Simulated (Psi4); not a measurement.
# CH3BFNO (SMILES NC1(F)BO1) at CAM-B3LYP/6-31G(d) (spherical functions)

What is the energy change on altering one bond length of CH3BFNO at CAM-B3LYP/6-31G* (spherical functions)? 

The results are computed with Psi4 1.11.

2 further runs of the same task are left out: 2 set aside as unsound or not needed.

## (1) The structure to begin with

CH3BFNO: 8 atoms, total charge 0, spin state singlet. SMILES: `NC1(F)BO1`. The shape is that of a PBE0-D4/def2-TZVP optimisation. This is one conformer, not always the lowest.

Bond lengths: N1–C2 1.387 Å, C2–F3 1.372 Å, C2–B4 1.510 Å, C2–O5 1.462 Å, B4–O5 1.335 Å, N1–H6 1.009 Å, N1–H7 1.013 Å, B4–H8 1.182 Å. Some angles: N1–C2–F3 113.8°, N1–C2–B4 127.1°, N1–C2–O5 115.3°, F3–C2–B4 118.6°, F3–C2–O5 108.3°, B4–C2–O5 53.3°, C2–B4–O5 61.5°, C2–O5–B4 65.2°, C2–N1–H6 112.2°, C2–N1–H7 112.6°.

## (2) The energy at CAM-B3LYP/6-31G(d) (spherical functions)

File ch3bfno.py:

```python
import psi4

psi4.set_memory(2200000000)
psi4.set_num_threads(1)
psi4.set_output_file('ch3bfno.out', False)

m = psi4.geometry("""
0 1
N
C 1 1.386838
F 2 1.372252 1 113.81735
B 2 1.510109 3 118.63327 1 172.80326
O 4 1.334943 2 61.48613 3 92.20994
H 1 1.009089 2 112.17406 3 84.90224
H 1 1.013371 6 110.34172 2 126.41103
H 4 1.182289 5 137.74032 2 178.17212
symmetry c1
no_reorient
no_com
""")

options = {'reference': 'rks', 'puream': True, 'e_convergence': 1e-09, 'd_convergence': 1e-08, 'scf_type': 'pk', 'dft_radial_points': 99, 'dft_spherical_points': 590}
psi4.set_options(options)

result, w = psi4.energy('cam-b3lyp/6-31G*', molecule=m, return_wfn=True)
psi4.oeprop(w, 'QUADRUPOLE', 'DIPOLE', 'MULLIKEN_CHARGES', title='CAM-B3LYP')
print(f'cam-b3lyp/6-31G* energy: {result:.10f} Eh')
```

The run is started by

```sh
$ python ch3bfno.py
```

ch3bfno.out:

```text
[...]
  Running in c1 symmetry.
[...]
  Nuclear repulsion =  167.411303475654478
[...]
  Multiplicity = 1
[...]
  Nalpha       = 19
  Nbeta        = 19
[...]
    Number of basis functions: 76
[...]
   @RKS iter   1:  -294.26394179301366   -3.44863e-01   8.78813e-03 DIIS/ADIIS
[...]
   @RKS iter  12:  -294.44373663771893   -6.02540e-12   7.50626e-09 DIIS
[...]
    Orbital Energies [Eh]
    ---------------------
    Doubly Occupied:
       1A    -24.754195     2A    -19.254335     3A    -14.406194
       4A    -10.395757     5A     -6.861225     6A     -1.285444
       7A     -1.151591     8A     -0.987612     9A     -0.708970
      10A     -0.626505    11A     -0.602724    12A     -0.576737
      13A     -0.553256    14A     -0.497507    15A     -0.481870
      16A     -0.445965    17A     -0.427235    18A     -0.345253
      19A     -0.337385
[...]
  @RKS Final Energy:  -294.44373663771893
   => Energetics <=
    Nuclear Repulsion Energy =            167.4113034756544778
    One-Electron Energy =                -735.9102954871902966
    Two-Electron Energy =                 300.9102516945062007
    DFT Exchange-Correlation Energy =     -26.8549963206892883
    Empirical Dispersion Energy =           0.0000000000000000
    VV10 Nonlocal Energy =                  0.0000000000000000
    Total Energy =                       -294.4437366377189278
[...]
 Multipole Moments:
 ------------------------------------------------------------------------------------
     Multipole            Electronic (a.u.)      Nuclear  (a.u.)        Total (a.u.)
 ------------------------------------------------------------------------------------
 L = 1.  Multiply by 2.5417464519 to convert [e a0] to [Debye]
 Dipole X            :          0.3041679           -0.9505592           -0.6463913
 Dipole Y            :         -1.1978162            1.1707035           -0.0271127
 Dipole Z            :          2.8813813           -3.3453869           -0.4640056
 Magnitude           :                                                    0.7961520
 L = 2.  Multiply by 1.3450342976 to convert [e a0^2] to [Debye ang]
 Quadrupole XX       :        -55.4293119           34.9870708          -20.4422411
 Quadrupole XY       :        -14.0288465           12.6575363           -1.3713102
[...]
  Mulliken Charges: (a.u.)
   Center  Symbol    Alpha    Beta     Spin     Total
       1     N     3.86404  3.86404  0.00000 -0.72808
       2     C     2.74295  2.74295  0.00000  0.51410
       3     F     4.66124  4.66124  0.00000 -0.32249
       4     B     2.39607  2.39607  0.00000  0.20785
       5     O     4.17517  4.17517  0.00000 -0.35033
       6     H     0.33422  0.33422  0.00000  0.33156
       7     H     0.33819  0.33819  0.00000  0.32362
       8     H     0.48811  0.48811  0.00000  0.02378
   Total alpha = 19.00000, Total beta = 19.00000, Total charge = -0.00000
```

Standard output:

```text
cam-b3lyp/6-31G* energy: -294.4437366377 Eh
```

It took 12 s on 1 thread of Intel Xeon 6975P-C (Granite Rapids), shared host; peak memory 1.2 GiB.

## (3) The distorted shape at the same level

File job.inp:

```
memory 2200 mb

molecule system {
  N     -0.95200245     2.51309386     0.48328234
  C      0.10223418    -0.11565124    -0.54726469
  F      0.23073556    -0.25076666    -3.13373283
  B      0.63797154    -2.47024999     0.97339793
  O      2.54527212    -0.89384046     0.48244708
  H     -2.85779124     2.55410092     0.53392700
  H     -0.27982687     4.01202462    -0.50088703
  H      0.33485947    -4.42781728     2.00670017
  units bohr
  symmetry c1
  no_reorient
  no_com
}

set basis 6-31G*
set puream true
set e_convergence 1e-09
set d_convergence 1e-08
set scf_type pk
set dft_radial_points 99
set dft_spherical_points 590

e_tot, wfn = energy("cam-b3lyp", return_wfn=True)
oeprop(wfn, "DIPOLE", "WIBERG_LOWDIN_INDICES", "MAYER_INDICES")
print_variables()
```

The run is started by

```sh
$ psi4 -i job.inp -o job.out -n 1
```

job.out:

```text
[...]
  Running in c1 symmetry.
[...]
  Nuclear repulsion =  162.172174889364385
[...]
  Multiplicity = 1
[...]
  Nalpha       = 19
  Nbeta        = 19
[...]
    Number of basis functions: 76
[...]
   @RKS iter   1:  -294.23822826765496   -5.98558e-01   8.89104e-03 ADIIS/DIIS
[...]
   @RKS iter  12:  -294.42257557670251   -5.22959e-12   5.99356e-09 DIIS
[...]
    Orbital Energies [Eh]
    ---------------------
    Doubly Occupied:
       1A    -24.766537     2A    -19.266798     3A    -14.406871
       4A    -10.413647     5A     -6.870175     6A     -1.292229
       7A     -1.159456     8A     -0.940316     9A     -0.712815
      10A     -0.617425    11A     -0.587389    12A     -0.570816
      13A     -0.550855    14A     -0.505489    15A     -0.487457
      16A     -0.444207    17A     -0.431680    18A     -0.351085
      19A     -0.328402
[...]
  @RKS Final Energy:  -294.42257557670251
   => Energetics <=
    Nuclear Repulsion Energy =            162.1721748893643849
    One-Electron Energy =                -725.4333490868938270
    Two-Electron Energy =                 295.6158315319987082
    DFT Exchange-Correlation Energy =     -26.7772329111717333
    Empirical Dispersion Energy =           0.0000000000000000
    VV10 Nonlocal Energy =                  0.0000000000000000
    Total Energy =                       -294.4225755767025134
[...]
 Multipole Moments:
 ------------------------------------------------------------------------------------
     Multipole            Electronic (a.u.)      Nuclear  (a.u.)        Total (a.u.)
 ------------------------------------------------------------------------------------
 L = 1.  Multiply by 2.5417464519 to convert [e a0] to [Debye]
 Dipole X            :        -17.4496893           16.7752840           -0.6744053
 Dipole Y            :          2.7391071           -2.7228157            0.0162914
 Dipole Z            :         17.3968568          -17.3379008            0.0589560
 Magnitude           :                                                    0.6771734
[...]
```

It took 11 s on 1 thread of Intel Xeon 6975P-C (Granite Rapids), shared host; peak memory 1.2 GiB.

## (4) Summary of results

At CAM-B3LYP/6-31G* (spherical functions):

| quantity | value |
| --- | --- |
| first shape: total energy | -294.44374 Eh |
| first shape: dipole moment | 2.02 D |
| first shape: HOMO energy | -9.18 eV |
| first shape: LUMO energy | 1.03 eV |
| first shape: HOMO–LUMO gap | 10.21 eV |
| distorted shape: total energy | -294.42258 Eh |
| distorted shape: dipole moment | 1.72 D |
| distorted shape: HOMO energy | -8.94 eV |
| distorted shape: LUMO energy | 0.84 eV |
| distorted shape: HOMO–LUMO gap | 9.77 eV |
| energy change with the N1–C2 bond stretched from 1.387 to 1.595 Å | 0.576 eV |

**Reading.** With the N1–C2 bond stretched from 1.387 to 1.595 Å the energy rises by 0.58 eV (13.3 kcal/mol). The first shape isn't relaxed at this level, so the change isn't measured from a minimum. Mulliken charges (first shape) run from -0.73 on N1 to +0.51 on C2.
